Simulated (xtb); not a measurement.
**[BBrF3]− (SMILES F[B-](F)(F)Br): GFN0-xTB**

What is the energy change on altering one bond length of [BBrF3]− at GFN0-xTB? 

The results are computed with xtb 6.7.1.

1 further run of the same task is left out (set aside as unsound or not needed).

## Step 1: The system as given

The species is [BBrF3]− (5 atoms), meant as a singlet with charge -1. SMILES: `F[B-](F)(F)Br`. Geometry: relaxed at GFN2-xTB.

Bond lengths: F1–B2 1.378 Å, B2–F3 1.378 Å, B2–F4 1.378 Å, B2–Br5 2.034 Å. Angles: F1–B2–F3 110.1°, F1–B2–F4 110.1°, F1–B2–Br5 108.8°, F3–B2–F4 110.1°, F3–B2–Br5 108.9°, F4–B2–Br5 108.8°.

## Step 2: Energy and gradient at GFN0-xTB

File .CHRG:

```
-1
```

File .UHF:

```
0
```

File start.xyz:

```xyz
5

F      0.09868000    -0.01366000     1.42529000
B      0.03036000    -0.12539000     0.05394000
F     -0.95935000    -1.01631000    -0.29967000
F      1.24377000    -0.54222000    -0.44802000
Br    -0.41346000     1.69758000    -0.73154000
```

Command:

```bash
$ xtb start.xyz --grad --gfn 0 -P 1 > xtb.out 2> xtb.err
```

Output (excerpt; [...] marks lines left out):

```text
* xtb version 6.7.1
[...]
          :  # basis functions                  26          :
[...]
          :  # electrons                        32          :
[...]
 Zeroth order Hamiltonian       ...        0 min,  0.000 sec ( 16.558%)
[...]
         ::                     SUMMARY                     ::
         :::::::::::::::::::::::::::::::::::::::::::::::::::::
         :: total energy             -18.188214198896 Eh    ::
         :: gradient norm              0.052603131553 Eh/a0 ::
         :: HOMO-LUMO gap              6.807826155273 eV    ::
         ::.................................................::
         :: H0 energy                -16.965387043348 Eh    ::
         :: repulsion energy           0.057302826389 Eh    ::
         :: electrostat energy        -1.246286616671 Eh    ::
         :: -> Gsolv                   0.000000000000 Eh    ::
         ::    -> Gsasa                0.000000000000 Eh    ::
         ::    -> Gshift               0.000000000000 Eh    ::
         :: dispersion energy         -0.001142915113 Eh    ::
         :: short-range corr.         -0.032700450152 Eh    ::
         :: add. restraining           0.000000000000 Eh    ::
         :: total charge              -1.000000000000 e     ::
         :::::::::::::::::::::::::::::::::::::::::::::::::::::
[...]
        16        2.0000           -0.4198689             -11.4252 (HOMO)
        17                         -0.1696859              -4.6174 (LUMO)
[...]
     #   Z          covCN         q      C6AA      α(0)
     1   9 F        0.745    -0.259    11.913     3.976
     2   5 B        3.000     0.152    32.406     9.266
     3   9 F        0.745    -0.259    11.914     3.976
     4   9 F        0.745    -0.259    11.913     3.976
     5  35 Br       0.908    -0.375   191.035    22.300
[...]
     #   Z sym  total        # sym  WBO       # sym  WBO       # sym  WBO
 ---------------------------------------------------------------------------
     1   9 F    0.798 --     2 B    0.743
     2   5 B    2.878 --     1 F    0.743     3 F    0.743     4 F    0.743
                             5 Br   0.650
     3   9 F    0.798 --     2 B    0.743
     4   9 F    0.798 --     2 B    0.743
     5  35 Br   0.732 --     2 B    0.650
 ---------------------------------------------------------------------------
[...]
          | TOTAL ENERGY              -18.188214198896 Eh   |
          | GRADIENT NORM               0.052603131553 Eh/α |
          | HOMO-LUMO GAP               6.807826155273 eV   |
           -------------------------------------------------
[...]
```

Standard error:

```text
normal termination of xtb
```

Run time: 0.03 s. Hardware: 1 thread of Intel Xeon 6975P-C (Granite Rapids), shared host.

## Step 3: The distorted shape, same level

.CHRG is that of step 2.

.UHF is that of step 2.

File coord:

```
$coord angs
     0.1089270     0.0030970     1.6309650  F
     0.0303600    -0.1253900     0.0539400  B
    -0.9593500    -1.0163100    -0.2996700  F
     1.2437700    -0.5422200    -0.4480200  F
    -0.4134600     1.6975800    -0.7315400  Br
$end
```

Command:

```bash
$ xtb coord --grad --gfn 0 | tee run.log
```

Output (excerpt; [...] marks lines left out):

```text
* xtb version 6.7.1
[...]
          :  # basis functions                  26          :
[...]
          :  # electrons                        32          :
[...]
 Zeroth order Hamiltonian       ...        0 min,  0.000 sec ( 16.103%)
[...]
         ::                     SUMMARY                     ::
         :::::::::::::::::::::::::::::::::::::::::::::::::::::
         :: total energy             -18.171523939814 Eh    ::
         :: gradient norm              0.102181554133 Eh/a0 ::
         :: HOMO-LUMO gap              6.525786620409 eV    ::
         ::.................................................::
         :: H0 energy                -16.936021011490 Eh    ::
         :: repulsion energy           0.042939186452 Eh    ::
         :: electrostat energy        -1.249498944231 Eh    ::
         :: -> Gsolv                   0.000000000000 Eh    ::
         ::    -> Gsasa                0.000000000000 Eh    ::
         ::    -> Gshift               0.000000000000 Eh    ::
         :: dispersion energy         -0.001141074706 Eh    ::
         :: short-range corr.         -0.027802095838 Eh    ::
         :: add. restraining           0.000000000000 Eh    ::
         :: total charge              -1.000000000000 e     ::
         :::::::::::::::::::::::::::::::::::::::::::::::::::::
[...]
        16        2.0000           -0.4199998             -11.4288 (HOMO)
        17                         -0.1801815              -4.9030 (LUMO)
[...]
     #   Z          covCN         q      C6AA      α(0)
     1   9 F        0.692    -0.263    11.969     3.987
     2   5 B        2.967     0.144    32.612     9.296
     3   9 F        0.744    -0.256    11.880     3.971
     4   9 F        0.745    -0.256    11.879     3.971
     5  35 Br       0.888    -0.369   190.833    22.288
[...]
          | TOTAL ENERGY              -18.171523939814 Eh   |
          | GRADIENT NORM               0.102181554133 Eh/α |
          | HOMO-LUMO GAP               6.525786620409 eV   |
           -------------------------------------------------
[...]
```

Standard error:

```text
normal termination of xtb
```

Wall time 0.025 s (1 thread of Intel Xeon 6975P-C (Granite Rapids), shared host).

## Step 4: Results

Level: GFN0-xTB.

| quantity | value |
| --- | --- |
| first shape: total energy | -18.18821 Eh |
| first shape: HOMO energy | -11.43 eV |
| first shape: LUMO energy | -4.62 eV |
| first shape: HOMO–LUMO gap | 6.81 eV |
| first shape: dispersion energy | -3.00 kJ/mol |
| first shape: largest force on an atom | 1.342 eV/Å |
| first shape: mean polarisability (D4 model) | 43.5 bohr³ |
| distorted shape: total energy | -18.17152 Eh |
| distorted shape: HOMO energy | -11.43 eV |
| distorted shape: LUMO energy | -4.90 eV |
| distorted shape: HOMO–LUMO gap | 6.53 eV |
| distorted shape: dispersion energy | -3.00 kJ/mol |
| distorted shape: largest force on an atom | 3.733 eV/Å |
| distorted shape: mean polarisability (D4 model) | 43.5 bohr³ |
| energy change with the F1–B2 bond stretched from 1.378 to 1.584 Å | 0.454 eV |

**Reading.** With the F1–B2 bond stretched from 1.378 to 1.584 Å the energy rises by 0.45 eV (43.8 kJ/mol). The first shape isn't relaxed at this level, so the change isn't measured from a minimum. The largest force (first shape) is 1.34 eV/Å: the shape isn't a stationary point for this species at this level.
